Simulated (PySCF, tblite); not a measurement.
# BH4HfNaO3S3Si, a fragment of a glass network (3-ring): infrared bands, NMR shifts, interaction energy and core binding energies, part 2 of 3

tblite 0.8.0 and PySCF 2.14.0. Atoms count from 0, parts from 1. Earlier steps stand in the parts before.

## (5) Counterpoise and decomposition: PBE0-D3(BJ)/def2-SVP

What the job is given:

```
{"job": {"kind": "inter", "xc": "PBE0", "basis": "def2-SVP", "disp": "d3bj", "pairs": false}, "charge": 0, "multiplicity": 1, "parts": [{"atoms": "0-12", "charge": -1, "multiplicity": 1}, {"atoms": "13-13", "charge": 1, "multiplicity": 1}]}
O     -0.207671    -1.718091    -2.522761
B     -0.107368    -1.173615    -1.272650
S     -1.194841     0.320231    -0.956379
Si     0.036005     2.015192    -0.693269
S      0.961004     2.136835     1.137433
Hf     0.126862    -0.210418     1.656579
O     -1.618240    -0.582679     2.292160
O      1.246115    -0.283598     3.073525
S      0.910524    -1.837506     0.002719
H      0.313365    -2.516200    -2.643563
H      1.029634     2.092834    -1.760819
H     -0.905965     3.113387    -0.873853
H     -1.970634    -0.899407     3.127256
Na     2.214230     1.439662     3.263442
```

With the program's defaults for keys left out, this is: PBE0-D3(BJ)/def2-SVP interaction energy, counterpoise and uncorrected, gas phase.

The program printed:

```text
part 1, own basis, geometry of the cluster
coarse grid: 64808 points
cycle   1  E = -1783.2486900622  dE = -1.120e+01  |g| = 1.669e+00  |ddm| = 8.248e+00
cycle   2  E = -1771.0396455348  dE =  1.221e+01  |g| = 4.070e+00  |ddm| = 1.309e+01
cycle   3  E = -1783.0956947212  dE = -1.206e+01  |g| = 1.879e+00  |ddm| = 1.291e+01
cycle   4  E = -1783.6666124037  dE = -5.709e-01  |g| = 1.069e+00  |ddm| = 9.135e-01
cycle   5  E = -1783.9480797310  dE = -2.815e-01  |g| = 4.411e-01  |ddm| = 1.114e+00
cycle   6  E = -1783.9821325522  dE = -3.405e-02  |g| = 2.727e-01  |ddm| = 6.531e-01
cycle   7  E = -1783.9940909614  dE = -1.196e-02  |g| = 1.412e-01  |ddm| = 3.195e-01
cycle   8  E = -1783.9982819205  dE = -4.191e-03  |g| = 2.402e-02  |ddm| = 1.450e-01
cycle   9  E = -1783.9984126147  dE = -1.307e-04  |g| = 6.760e-03  |ddm| = 2.740e-02
cycle  10  E = -1783.9984213913  dE = -8.777e-06  |g| = 2.151e-03  |ddm| = 7.259e-03
final grid: 128864 points
cycle  11  E = -1783.9983851691  dE =  1.933e-06  |g| = 3.868e-03  |ddm| = 5.115e-03
cycle  12  E = -1783.9983740608  dE =  1.111e-05  |g| = 8.362e-03  |ddm| = 9.078e-03
cycle  13  E = -1783.9983875951  dE = -1.353e-05  |g| = 1.742e-03  |ddm| = 6.721e-03
cycle  14  E = -1783.9983882398  dE = -6.446e-07  |g| = 1.437e-04  |ddm| = 1.466e-03
cycle  15  E = -1783.9983882449  dE = -5.131e-09  |g| = 2.207e-05  |ddm| = 1.733e-04
cycle  16  E = -1783.9983882450  dE = -1.155e-10  |g| = 7.978e-06  |ddm| = 3.042e-05
converged SCF energy = -1783.9983882450

part 2, own basis, geometry of the cluster
coarse grid: 1624 points
cycle   1  E = -161.9126487928  dE =  1.645e-01  |g| = 2.564e-02  |ddm| = 6.571e-01
cycle   2  E = -161.9128698910  dE = -2.211e-04  |g| = 9.540e-04  |ddm| = 3.183e-02
cycle   3  E = -161.9128700827  dE = -1.917e-07  |g| = 2.480e-05  |ddm| = 1.799e-03
final grid: 11320 points
cycle   4  E = -161.9234643782  dE = -1.524e-07  |g| = 1.987e-05  |ddm| = 1.157e-03
cycle   5  E = -161.9234643783  dE = -1.008e-10  |g| = 5.103e-07  |ddm| = 3.502e-05
converged SCF energy = -161.9234643783

part 1, own basis, relaxed alone
coarse grid: 64808 points
cycle   1  E = -1783.3080196079  dE = -1.133e+01  |g| = 1.611e+00  |ddm| = 8.242e+00
cycle   2  E = -1770.8187218034  dE =  1.249e+01  |g| = 4.038e+00  |ddm| = 1.246e+01
cycle   3  E = -1783.1799307892  dE = -1.236e+01  |g| = 1.792e+00  |ddm| = 1.229e+01
cycle   4  E = -1783.7327470153  dE = -5.528e-01  |g| = 9.473e-01  |ddm| = 9.593e-01
cycle   5  E = -1783.9530966643  dE = -2.203e-01  |g| = 4.608e-01  |ddm| = 1.060e+00
cycle   6  E = -1783.9971116640  dE = -4.401e-02  |g| = 1.740e-01  |ddm| = 5.837e-01
cycle   7  E = -1784.0013028916  dE = -4.191e-03  |g| = 1.136e-01  |ddm| = 2.135e-01
cycle   8  E = -1784.0039162553  dE = -2.613e-03  |g| = 2.291e-02  |ddm| = 1.056e-01
cycle   9  E = -1784.0040323741  dE = -1.161e-04  |g| = 6.518e-03  |ddm| = 2.549e-02
cycle  10  E = -1784.0040405580  dE = -8.184e-06  |g| = 2.040e-03  |ddm| = 6.607e-03
final grid: 128864 points
cycle  11  E = -1784.0039589200  dE =  2.144e-06  |g| = 3.901e-03  |ddm| = 4.948e-03
cycle  12  E = -1784.0039466425  dE =  1.228e-05  |g| = 8.668e-03  |ddm| = 9.432e-03
cycle  13  E = -1784.0039616060  dE = -1.496e-05  |g| = 1.521e-03  |ddm| = 6.738e-03
cycle  14  E = -1784.0039620731  dE = -4.671e-07  |g| = 9.685e-05  |ddm| = 1.144e-03
cycle  15  E = -1784.0039620755  dE = -2.418e-09  |g| = 1.965e-05  |ddm| = 1.236e-04
cycle  16  E = -1784.0039620756  dE = -9.277e-11  |g| = 7.137e-06  |ddm| = 2.489e-05
converged SCF energy = -1784.0039620756

part 2, own basis, relaxed alone: E = -161.9234643783 (as before)

cluster
final grid: 140176 points
cycle   1  E = -1946.0868977264  dE = -4.551e-03  |g| = 3.773e-01  |ddm| = 1.428e+00
cycle   2  E = -1945.9149241379  dE =  1.720e-01  |g| = 9.784e-01  |ddm| = 1.299e+00
cycle   3  E = -1946.1209849309  dE = -2.061e-01  |g| = 1.398e-01  |ddm| = 8.326e-01
cycle   4  E = -1946.1261849331  dE = -5.200e-03  |g| = 3.094e-02  |ddm| = 1.983e-01
cycle   5  E = -1946.1263488719  dE = -1.639e-04  |g| = 1.524e-02  |ddm| = 3.457e-02
cycle   6  E = -1946.1263950149  dE = -4.614e-05  |g| = 2.673e-03  |ddm| = 1.339e-02
cycle   7  E = -1946.1263966845  dE = -1.670e-06  |g| = 5.947e-04  |ddm| = 3.507e-03
cycle   8  E = -1946.1263967758  dE = -9.124e-08  |g| = 2.141e-04  |ddm| = 9.662e-04
cycle   9  E = -1946.1263967879  dE = -1.208e-08  |g| = 6.587e-05  |ddm| = 3.015e-04
cycle  10  E = -1946.1263967888  dE = -9.782e-10  |g| = 1.962e-05  |ddm| = 7.772e-05
converged SCF energy = -1946.1263967888

part 1 in the basis of the cluster
final grid: 140176 points
cycle   1  E = -1784.0024113884  dE = -4.028e-03  |g| = 9.617e-03  |ddm| = 7.715e-01
cycle   2  E = -1784.0024030242  dE =  8.364e-06  |g| = 1.535e-02  |ddm| = 5.598e-02
cycle   3  E = -1784.0024429527  dE = -3.993e-05  |g| = 6.162e-03  |ddm| = 1.632e-02
cycle   4  E = -1784.0024505370  dE = -7.584e-06  |g| = 1.796e-03  |ddm| = 7.124e-03
cycle   5  E = -1784.0024513071  dE = -7.701e-07  |g| = 4.808e-04  |ddm| = 2.523e-03
cycle   6  E = -1784.0024513530  dE = -4.593e-08  |g| = 1.414e-04  |ddm| = 5.772e-04
cycle   7  E = -1784.0024513580  dE = -5.029e-09  |g| = 2.392e-05  |ddm| = 1.918e-04
cycle   8  E = -1784.0024513582  dE = -1.401e-10  |g| = 1.111e-05  |ddm| = 4.183e-05
converged SCF energy = -1784.0024513582

part 2 in the basis of the cluster
final grid: 140176 points
cycle   1  E = -161.9243304744  dE = -8.662e-04  |g| = 2.166e-03  |ddm| = 1.395e-01
cycle   2  E = -161.9243315499  dE = -1.075e-06  |g| = 1.265e-04  |ddm| = 4.537e-03
cycle   3  E = -161.9243315538  dE = -3.872e-09  |g| = 6.575e-06  |ddm| = 3.143e-04
cycle   4  E = -161.9243315538  dE = -1.037e-11  |g| = 8.816e-08  |ddm| = 1.406e-05
converged SCF energy = -161.9243315538

Interaction energy (kcal/mol)
  counterpoise     -127.011
  uncorrected      -130.108
  dispersion part    -1.752
  deformation         3.206
  binding          -123.805

Decomposition of the uncorrected value (kcal/mol)
  electrostatic    -134.454
  Pauli              33.740
  orbital           -27.642
  dispersion         -1.752

Charge of each part in the cluster: -0.984 0.984
```

Wall time 97 s (1 thread of Arm Neoverse V2, shared host); peak memory 0.73 GiB.

Contacts at this geometry (a selection, picked against the atoms' radii; other short pairs can be missing):

```
    atoms  distance (Å)  kind (by distance and angle)  angle (°)
O7···Na13          1.99              bonding distance          –
S4···Na13          2.56              bonding distance          –
```

The decomposition goes in steps from the parts' own densities: electrostatics between them unchanged, then the rise on making their orbitals orthogonal (called Pauli here; it holds the exchange-correlation between the parts too, so it can be small or negative at long range), then orbital relaxation, then the dispersion term. Charges of the parts share the cluster's density out in proportion to the parts' own densities.

The SCF energies in the log hold no dispersion term; the tabulated energies do.

The parts:

```
part                             SMILES  deformation (kcal/mol)  HOMO alone (eV)  charge in the cluster (e)
   1  [O-][Hf]1([OH])[S][SiH2]SB(O)[S]1                    3.21            -3.36                     -0.984
   2                              [Na+]                    0.00           -39.83                      0.984
```

0.52 electrons are displaced on forming the cluster; the change lies nearest to O7 19 %; S4 19 %; Na13 10 %; Hf5 9 %.

## (6) X-ray photoelectron lines: SCAN, X2C

The job, as its differences from that of step 5:

```diff
@@ -1,2 +1,2 @@
-{"job": {"kind": "inter", "xc": "PBE0", "basis": "def2-SVP", "disp": "d3bj", "pairs": false}, "charge": 0, "multiplicity": 1, "parts": [{"atoms": "0-12", "charge": -1, "multiplicity": 1}, {"atoms": "13-13", "charge": 1, "multiplicity": 1}]}
+{"job": {"kind": "xps", "holes": 4}, "charge": 0, "multiplicity": 1, "parts": [{"atoms": "0-12", "charge": -1, "multiplicity": 1}, {"atoms": "13-13", "charge": 1, "multiplicity": 1}]}
 O     -0.207671    -1.718091    -2.522761
```

With the program's defaults for keys left out, this is: delta-SCF UKS SCAN, pcX-2 on the ionised atom, pcseg-1 elsewhere (x2c-SVPall past Kr), spin-free X2C.

The program printed:

```text
ground state, core basis on atom 3 (Si), 266 functions
  cycle   1  E = -16982.96638358  |g| = 1.49e+00
  cycle   2  E = -16975.95665950  |g| = 5.12e+00
  cycle   3  E = -16983.24093896  |g| = 8.46e-01
  cycle   4  E = -16983.34945418  |g| = 6.00e-01
  cycle   5  E = -16983.40792972  |g| = 2.34e-01
  cycle   6  E = -16983.41854881  |g| = 9.60e-02
  cycle   7  E = -16983.42027561  |g| = 4.16e-02
  cycle   8  E = -16983.42060968  |g| = 1.21e-02
  cycle   9  E = -16983.42064513  |g| = 2.66e-03
  cycle  10  E = -16983.42064125  |g| = 1.87e-03
  cycle  11  E = -16983.42064731  |g| = 3.97e-04
  E(ground) = -16983.73015566 Eh
hole in Si 2p of atom 3
  cycle   1  E = -16979.12452765  |g| = 1.25e+00
  cycle   2  E = -16975.74076451  |g| = 2.59e+00
  cycle   3  E = -16978.89959799  |g| = 1.08e+00
  cycle   4  E = -16979.38832806  |g| = 4.35e-01
  cycle   5  E = -16979.41112103  |g| = 3.16e-01
  cycle   6  E = -16979.46311661  |g| = 6.90e-02
  cycle   7  E = -16979.46464406  |g| = 3.65e-02
  cycle   8  E = -16979.46527123  |g| = 1.17e-02
  cycle   9  E = -16979.46531553  |g| = 5.46e-03
  cycle  10  E = -16979.46532966  |g| = 1.56e-03
  cycle  11  E = -16979.46533110  |g| = 7.48e-04
  cycle  12  E = -16979.46533592  |g| = 2.44e-04
  E(ion) = -16979.78724186 Eh   <S^2> = 0.7519   hole on atom = 1.003   binding energy = 107.292 eV
  2p3/2 = 107.120 eV   2p1/2 = 107.745 eV
ground state, core basis on atom 4 (S), 266 functions
  cycle   1  E = -16983.46771353  |g| = 4.05e-01
  cycle   2  E = -16983.46710999  |g| = 6.16e-02
  cycle   3  E = -16983.46294575  |g| = 1.45e-01
  cycle   4  E = -16983.46789487  |g| = 3.82e-02
  cycle   5  E = -16983.46820546  |g| = 7.02e-03
  cycle   6  E = -16983.46822530  |g| = 2.42e-03
  cycle   7  E = -16983.46823084  |g| = 4.29e-04
  E(ground) = -16983.80561836 Eh
hole in S 2p of atom 4
  cycle   1  E = -16976.80137024  |g| = 1.53e+00
  cycle   2  E = -16975.70020177  |g| = 1.82e+00
  cycle   3  E = -16976.95620866  |g| = 7.15e-01
  cycle   4  E = -16977.17235973  |g| = 4.84e-01
  cycle   5  E = -16977.21731368  |g| = 3.27e-01
  cycle   6  E = -16977.26230839  |g| = 1.10e-01
  cycle   7  E = -16977.26686418  |g| = 4.78e-02
  cycle   8  E = -16977.26767570  |g| = 1.81e-02
  cycle   9  E = -16977.26782163  |g| = 5.92e-03
  cycle  10  E = -16977.26783545  |g| = 1.37e-03
  cycle  11  E = -16977.26783193  |g| = 6.65e-04
  cycle  12  E = -16977.26783527  |g| = 2.75e-04
  E(ion) = -16977.61186707 Eh   <S^2> = 0.7538   hole on atom = 1.001   binding energy = 168.541 eV
  2p3/2 = 168.062 eV   2p1/2 = 169.290 eV
ground state, core basis on atom 7 (O), 255 functions
  cycle   1  E = -16983.35308427  |g| = 1.25e-01
  cycle   2  E = -16983.33975191  |g| = 2.75e-01
  cycle   3  E = -16983.35337558  |g| = 7.37e-02
  cycle   4  E = -16983.35424207  |g| = 3.00e-02
  cycle   5  E = -16983.35449580  |g| = 5.75e-03
  cycle   6  E = -16983.35450558  |g| = 2.04e-03
  cycle   7  E = -16983.35450101  |g| = 5.63e-04
  cycle   8  E = -16983.35450297  |g| = 2.01e-04
  E(ground) = -16983.70164643 Eh
hole in O 1s of atom 7
  cycle   1  E = -16962.82058432  |g| = 2.25e+00
  cycle   2  E = -16962.15348821  |g| = 2.34e+00
  cycle   3  E = -16963.54706553  |g| = 5.50e-01
  cycle   4  E = -16963.38603741  |g| = 8.09e-01
  cycle   5  E = -16963.69128179  |g| = 9.82e-02
  cycle   6  E = -16963.69347940  |g| = 7.35e-02
  cycle   7  E = -16963.69583314  |g| = 2.41e-02
  cycle   8  E = -16963.69612180  |g| = 6.59e-03
  cycle   9  E = -16963.69613181  |g| = 3.88e-03
  cycle  10  E = -16963.69614204  |g| = 1.28e-03
  cycle  11  E = -16963.69614062  |g| = 5.32e-04
  cycle  12  E = -16963.69614238  |g| = 1.94e-04
  E(ion) = -16964.04447127 Eh   <S^2> = 0.7663   hole on atom = 1.000   binding energy = 534.899 eV
ground state, core basis on atom 13 (Na), 259 functions
  cycle   1  E = -16983.32245703  |g| = 1.92e-01
  cycle   2  E = -16983.29826816  |g| = 3.65e-01
  cycle   3  E = -16983.32235561  |g| = 1.22e-01
  cycle   4  E = -16983.32521407  |g| = 3.19e-02
  cycle   5  E = -16983.32545718  |g| = 6.74e-03
  cycle   6  E = -16983.32546314  |g| = 1.56e-03
  cycle   7  E = -16983.32546955  |g| = 6.39e-04
  cycle   8  E = -16983.32547029  |g| = 1.98e-04
  E(ground) = -16983.68309247 Eh
hole in Na 1s of atom 13
  cycle   1  E = -16942.73723471  |g| = 3.29e+00
  cycle   2  E = -16942.18218245  |g| = 2.04e+00
  cycle   3  E = -16941.66344534  |g| = 1.99e+00
  cycle   4  E = -16943.43922215  |g| = 6.94e-01
  cycle   5  E = -16943.55651486  |g| = 5.05e-01
  cycle   6  E = -16943.65286257  |g| = 1.47e-01
  cycle   7  E = -16943.66376202  |g| = 5.31e-02
  cycle   8  E = -16943.66472371  |g| = 2.99e-02
  cycle   9  E = -16943.66508216  |g| = 8.83e-03
  cycle  10  E = -16943.66512108  |g| = 2.49e-03
  cycle  11  E = -16943.66512385  |g| = 8.47e-04
  cycle  12  E = -16943.66511807  |g| = 4.62e-04
  E(ion) = -16944.03036372 Eh   <S^2> = 0.7535   hole on atom = 1.000   binding energy = 1079.006 eV

== part 1 alone, relaxed ==
ground state, core basis on atom 3 (Si), 256 functions
  cycle   1  E = -16820.50087239  |g| = 1.48e+00
  cycle   2  E = -16813.90657947  |g| = 4.81e+00
  cycle   3  E = -16820.72112629  |g| = 9.79e-01
  cycle   4  E = -16820.90756772  |g| = 5.08e-01
  cycle   5  E = -16820.94325539  |g| = 2.51e-01
  cycle   6  E = -16820.95539995  |g| = 1.04e-01
  cycle   7  E = -16820.95722667  |g| = 5.29e-02
  cycle   8  E = -16820.95776552  |g| = 1.89e-02
  cycle   9  E = -16820.95783445  |g| = 3.15e-03
  cycle  10  E = -16820.95783689  |g| = 2.31e-03
  cycle  11  E = -16820.95783098  |g| = 5.15e-04
  cycle  12  E = -16820.95783512  |g| = 7.36e-05
  E(ground) = -16821.27091107 Eh
hole in Si 2p of atom 3
  cycle   1  E = -16816.78862889  |g| = 1.25e+00
  cycle   2  E = -16811.22686110  |g| = 3.14e+00
  cycle   3  E = -16816.39286444  |g| = 1.25e+00
  cycle   4  E = -16817.03749273  |g| = 4.92e-01
  cycle   5  E = -16817.06524866  |g| = 3.51e-01
  cycle   6  E = -16817.12757681  |g| = 9.86e-02
  cycle   7  E = -16817.13083329  |g| = 5.02e-02
  cycle   8  E = -16817.13205225  |g| = 1.84e-02
  cycle   9  E = -16817.13217714  |g| = 8.05e-03
  cycle  10  E = -16817.13221482  |g| = 1.75e-03
  cycle  11  E = -16817.13221164  |g| = 9.79e-04
  cycle  12  E = -16817.13221445  |g| = 2.77e-04
  E(ion) = -16817.45819841 Eh   <S^2> = 0.7519   hole on atom = 1.003   binding energy = 103.749 eV
  2p3/2 = 103.517 eV   2p1/2 = 104.141 eV
ground state, core basis on atom 4 (S), 256 functions
  cycle   1  E = -16821.00584636  |g| = 4.05e-01
  cycle   2  E = -16821.00533220  |g| = 5.91e-02
  cycle   3  E = -16821.00248633  |g| = 1.24e-01
  cycle   4  E = -16821.00597229  |g| = 4.26e-02
  cycle   5  E = -16821.00635725  |g| = 8.50e-03
  cycle   6  E = -16821.00637242  |g| = 2.80e-03
  cycle   7  E = -16821.00636637  |g| = 5.26e-04
  cycle   8  E = -16821.00636977  |g| = 1.63e-04
  E(ground) = -16821.34684856 Eh
hole in S 2p of atom 4
  cycle   1  E = -16814.47790767  |g| = 1.53e+00
  cycle   2  E = -16813.75744825  |g| = 1.68e+00
  cycle   3  E = -16814.54080329  |g| = 8.95e-01
  cycle   4  E = -16814.78061642  |g| = 6.39e-01
  cycle   5  E = -16814.91675764  |g| = 2.15e-01
  cycle   6  E = -16814.93643688  |g| = 1.20e-01
  cycle   7  E = -16814.94233372  |g| = 4.54e-02
  cycle   8  E = -16814.94310035  |g| = 1.56e-02
  cycle   9  E = -16814.94321869  |g| = 4.56e-03
  cycle  10  E = -16814.94322604  |g| = 1.11e-03
  cycle  11  E = -16814.94322404  |g| = 7.23e-04
  cycle  12  E = -16814.94322642  |g| = 2.23e-04
  E(ion) = -16815.29132257 Eh   <S^2> = 0.7542   hole on atom = 1.001   binding energy = 164.779 eV
  2p3/2 = 164.280 eV   2p1/2 = 165.509 eV
ground state, core basis on atom 7 (O), 245 functions
  cycle   1  E = -16820.89036718  |g| = 1.25e-01
  cycle   2  E = -16820.87387790  |g| = 3.05e-01
  cycle   3  E = -16820.89053422  |g| = 7.85e-02
  cycle   4  E = -16820.89150804  |g| = 3.26e-02
  cycle   5  E = -16820.89182375  |g| = 5.65e-03
  cycle   6  E = -16820.89183320  |g| = 2.21e-03
  cycle   7  E = -16820.89183070  |g| = 6.44e-04
  cycle   8  E = -16820.89183148  |g| = 1.96e-04
  E(ground) = -16821.24359898 Eh
hole in O 1s of atom 7
  cycle   1  E = -16800.49746018  |g| = 2.25e+00
  cycle   2  E = -16799.80266094  |g| = 2.36e+00
  cycle   3  E = -16801.24561623  |g| = 5.28e-01
  cycle   4  E = -16801.11455017  |g| = 7.26e-01
  cycle   5  E = -16801.37460102  |g| = 8.75e-02
  cycle   6  E = -16801.37672133  |g| = 5.45e-02
  cycle   7  E = -16801.37792312  |g| = 2.07e-02
  cycle   8  E = -16801.37812701  |g| = 6.53e-03
  cycle   9  E = -16801.37814197  |g| = 2.81e-03
  cycle  10  E = -16801.37814585  |g| = 1.21e-03
  cycle  11  E = -16801.37815353  |g| = 4.19e-04
  E(ion) = -16801.73270977 Eh   <S^2> = 0.7685   hole on atom = 1.000   binding energy = 530.918 eV

== part 2 alone, relaxed ==
ground state, core basis on atom 0 (Na), 45 functions
  cycle   1  E = -162.29749055  |g| = 8.99e-02
  cycle   2  E = -162.29806821  |g| = 8.22e-02
  cycle   3  E = -162.29857350  |g| = 2.80e-03
  cycle   4  E = -162.29857287  |g| = 4.33e-04
  E(ground) = -162.29589700 Eh
hole in Na 1s of atom 0
  cycle   1  E = -121.43174461  |g| = 3.28e+00
  cycle   2  E = -121.98994449  |g| = 1.68e+00
  cycle   3  E = -122.29006960  |g| = 1.40e-01
  cycle   4  E = -122.29182842  |g| = 1.09e-02
  cycle   5  E = -122.29183886  |g| = 1.25e-03
  cycle   6  E = -122.29183938  |g| = 1.57e-04
  E(ion) = -122.29715401 Eh   <S^2> = 0.7529   hole on atom = 1.000   binding energy = 1088.421 eV
```

It took 3.1 min on 1 thread of Arm Neoverse V2, shared host; peak memory 0.53 GiB.

Atoms past Kr, which the light-atom basis doesn't hold, take an all-electron relativistic set.

The holes in one table. −ε is the ground-state orbital energy:

```
        hole  stands for                  environment  ΔSCF (eV; 2p as the shell's mean)  −ε (eV)   ⟨S²⟩
 Si2p on Si3         Si3                                                          107.33     97.0  0.752
   S2p on S4          S4  sulfur bonded to Hf, Na, Si                             168.47    157.6  0.754
   O1s on O7          O7      oxygen bonded to Hf, Na                             534.90    514.7  0.766
Na1s on Na13        Na13                                                         1079.01   1043.1  0.754
```

With the spin-orbit splitting: Si3 2p3/2 107.12, 2p1/2 107.75 eV; S4 2p3/2 168.06, 2p1/2 169.29 eV. The table gives each 2p level as the mean over the whole 2p shell (two parts 2p3/2, one part 2p1/2), which differs a little from the single hole in the log.

Against the parts alone, each relaxed by itself:

```
        hole  alone (eV)  in the cluster  change (eV)
 Si2p on Si3      103.72          107.33        +3.60
   S2p on S4      164.69          168.47        +3.78
   O1s on O7      530.92          534.90        +3.98
Na1s on Na13     1088.42         1079.01        -9.42
```

[end of part 2 of 3]
